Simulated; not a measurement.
# Sc3Ag: a trial structure relaxed

Where does Sc3Ag go from the start given, Na3As type (P6_3/mmc, No. 194)?


Computed with an electronic-structure code (DFT PBE, scalar-relativistic, plane waves, PAW, unless a step's input says otherwise).

## Step 1: The system as given

The structure is hexagonal, space group P6_3/mmc (No. 194). The conventional cell has a = 4.912 Å, b = 4.912 Å, c = 8.581 Å, α = 90.00°, β = 90.00°, γ = 120.00°. Around Sc (site symmetry -6m2) lie 3 Ag at 2.84 Å and 6 Sc at 3.18 Å. Sc (site symmetry 3m) is surrounded by 4 Ag at 2.86 to 3.18 Å and 7 Sc at 2.86 to 3.18 Å. Ag (site symmetry -6m2) has 11 Sc at 2.84 to 3.18 Å as nearest neighbours.

Structure file:

```
CELL_PARAMETERS angstrom
4.91185 0.00000 0.00000
-2.45593 4.25379 0.00000
0.00000 0.00000 8.58113
ATOMIC_POSITIONS crystal
Sc 0.00000 0.00000 0.25000
Sc 0.00000 0.00000 0.75000
Sc 0.33333 0.66667 0.58330
Sc 0.66667 0.33333 0.08330
Sc 0.33333 0.66667 0.91670
Sc 0.66667 0.33333 0.41670
Ag 0.33333 0.66667 0.25000
Ag 0.66667 0.33333 0.75000
```

## Step 2: Quick check of gap, pressure and forces

Contents of input.yaml:

```yaml
crystal:
  lattice:
    - [4.9118528314, 0.0, 0.0]
    - [-2.4559264157, 4.2537893317, 0.0]
    - [0.0, 0.0, 8.5811281806]
  atoms:
    - { symbol: Sc, position: [0.0, 0.0, 0.25] }
    - { symbol: Sc, position: [0.0, 0.0, 0.75] }
    - { symbol: Sc, position: [0.3333333333, 0.6666666667, 0.5833] }
    - { symbol: Sc, position: [0.6666666667, 0.3333333333, 0.0833] }
    - { symbol: Sc, position: [0.3333333333, 0.6666666667, 0.9167] }
    - { symbol: Sc, position: [0.6666666667, 0.3333333333, 0.4167] }
    - { symbol: Ag, position: [0.3333333333, 0.6666666667, 0.25] }
    - { symbol: Ag, position: [0.6666666667, 0.3333333333, 0.75] }
basis:
  ecutwfc: 420
kpoints:
  mp_grid: { grid: [6, 6, 2] }
hamiltonian:
  xc: pbe
scf:
  occupations: { method: gaussian, width: 0.1 }
  lower_state_search: "off"
output:
  forces: true
  stress: true
  eigenvalues: true
```

Launch:

```bash
$ dft run input.yaml --threads 1 --pin off --max-ram 2560MiB --backend cpu --events-out ev --progress --plain --runs-dir out
```

The program printed, shortened:

```text
[...]
SCF converged after 8 iterations
Free energy (F): -27995.665397 eV
[...]
E sigma→0 (E₀):  -27995.642418 eV
Entropy (-TS):   -0.045959 eV (-5.745 meV/atom)
Fermi energy:    11.111698 eV
[...]
--- Forces (eV/Å), atoms counted from 1 ---
  atom   1  Sc     0.00000000    -0.00000000     0.00000000
  atom   2  Sc     0.00000000     0.00000000     0.00000000
  atom   3  Sc     0.00000000     0.00000000    -0.86938942
  atom   4  Sc    -0.00000000    -0.00000000    -0.86938942
  atom   5  Sc     0.00000000     0.00000000     0.86938942
  atom   6  Sc    -0.00000000    -0.00000000     0.86938942
  atom   7  Ag     0.00000000    -0.00000000     0.00000000
  atom   8  Ag     0.00000000     0.00000000     0.00000000
[...]
--- Stress (GPa, compression-positive) ---
        0.489665       0.000000       0.000000
        0.000000       0.489665       0.000000
        0.000000       0.000000       5.985941
  P = ⅓ Tr σ = 2.3218 GPa (23.218 kbar)
--- Band table (eV; the first three rows and the last of 14) ---
[...]
```

Wall time 14 s (1 thread of Intel Xeon Platinum 8259CL at 2.50GHz (Skylake/Cascade Lake), shared host); peak memory 0.53 GiB.

The probe gives pressure 2.3 GPa, largest force 0.87 eV/Å, gap on this mesh none (metal). Stress or forces are large, so a loose relaxation on a coarse mesh comes first.

## Step 3: Coarse relaxation

input.yaml: that of step 2 with these lines changed.

```diff
@@ -27 +27,6 @@
   eigenvalues: true
+relax:
+  adjacent_minimum: "off"
+  f_tol: 0.04
+  max_steps: 70
+  cell: { stress_tol: 0.4 }
```

Launch:

```bash
$ dft run input.yaml --threads 1 --pin off --max-ram 2560MiB --backend cpu --events-out ev --progress --plain --runs-dir out
```

The program printed, shortened:

```text
Warning: RAYON_NUM_THREADS=1 ignored (pool sized by the plan → 1); use --threads N
[...]
Pseudopotentials: kind: paw
Pseudopotential: Sc, paw, valence charge 11, recommended cutoff 420 eV (normal), Sc.paw
Pseudopotential: Ag, paw, valence charge 19, recommended cutoff 420 eV (normal), Ag.paw
Functional definition: PBE
[...]
Crystal: 8 atoms, lattice volume = 179.294 Å³
Basis set: ecut = 420 eV, 3479 PW (Γ), exchange–correlation on 72×72×120 points (8 copies of the dense FFT grid, shifted against one another)
Bands: 63, of which v1, the nominal top of the filled ones, is band 52 counted from 1 (51 counted from 0)
Symmetry: 24 space group operations
Space group: P63/mmc (ITA 194), of the structure as read, at distance tolerance 5.6e-5 Å
k-points: 14 of 72
[...]
SCF iter   1: F=—  HF=-27995.673391 eV  |F-HF|=—  |Δ(HF+E_count)|=         —  Δρ=4.66e-3  dr2=5.79e-2  ethr=1.77e-3  ⟨swp⟩=6.4  Hψ=3045  notcnv=0
[...]
--- Relaxed structure (3 steps of the walk, 3 accepted, 1 SCFs on fresh bases) ---
  F+E_penalty+E_count = -27995.96965233 eV   max|allowed force component| = 4.323e-3 eV/Å   (the final SCF, on the basis selected at the relaxed cell)
  cell:  # Å, volume = 184.8439 Å³
    - [4.891482556028568, 5.592113866567555e-34, 0.0]
    - [-2.445741278014284, 4.23614815568918, 0.0]
    - [0.0, 0.0, 8.920587341815933]
  atoms:
    - { symbol: Sc, position: [-2.254963918488323e-33, -1.499755263685316e-33, 0.25] }
    - { symbol: Sc, position: [2.31710482384442e-33, 1.4884363560348606e-33, 0.75] }
    - { symbol: Sc, position: [0.33333333333333326, 0.6666666666666665, 0.5700372472066301] }
    - { symbol: Sc, position: [0.6666666666666666, 0.33333333333333326, 0.07003724720662997] }
    - { symbol: Sc, position: [0.33333333333333326, 0.6666666666666665, 0.9299627527933699] }
    - { symbol: Sc, position: [0.6666666666666666, 0.33333333333333326, 0.42996275279337004] }
    - { symbol: Ag, position: [0.33333333333333326, 0.6666666666666665, 0.25] }
    - { symbol: Ag, position: [0.6666666666666666, 0.33333333333333326, 0.75] }
```

Wall time 74 s (1 thread of Intel Xeon Platinum 8259CL at 2.50GHz (Skylake/Cascade Lake), shared host); peak memory 0.57 GiB.

Step by step:

```
step  energy from step 1 (eV/cell)  largest force component (eV/Å)  pressure (GPa)  volume (Å³)
   1                        0.0000                          0.8694            2.32       179.29
   2                       -0.2900                          0.0614           -0.94       187.06
   3                       -0.3033                          0.0043           -0.18       184.84
   4                       -0.3043                          0.0043           -0.18       184.84
```

Step 1 is the start. Step 4 repeats the geometry before it on a plane-wave basis chosen anew for that cell, so its energy need not be comparable with the rows above.

|  | before | after | change |
| --- | --- | --- | --- |
| a (Å) | 4.912 | 4.891 | -0.4 % |
| b (Å) | 4.912 | 4.891 | -0.4 % |
| c (Å) | 8.581 | 8.921 | +4.0 % |
| volume (Å³/atom) | 22.41 | 23.11 | +3.1 % |
| shortest distance (Å) | 2.836 | 2.824 | -0.4 % |
| space group (0.01 Å) | P6_3/mmc | P6_3/mmc | same |

The run keeps the 24 symmetry operations of the start, so it could not have lowered the symmetry.

(Continued in part 2 of 2.)
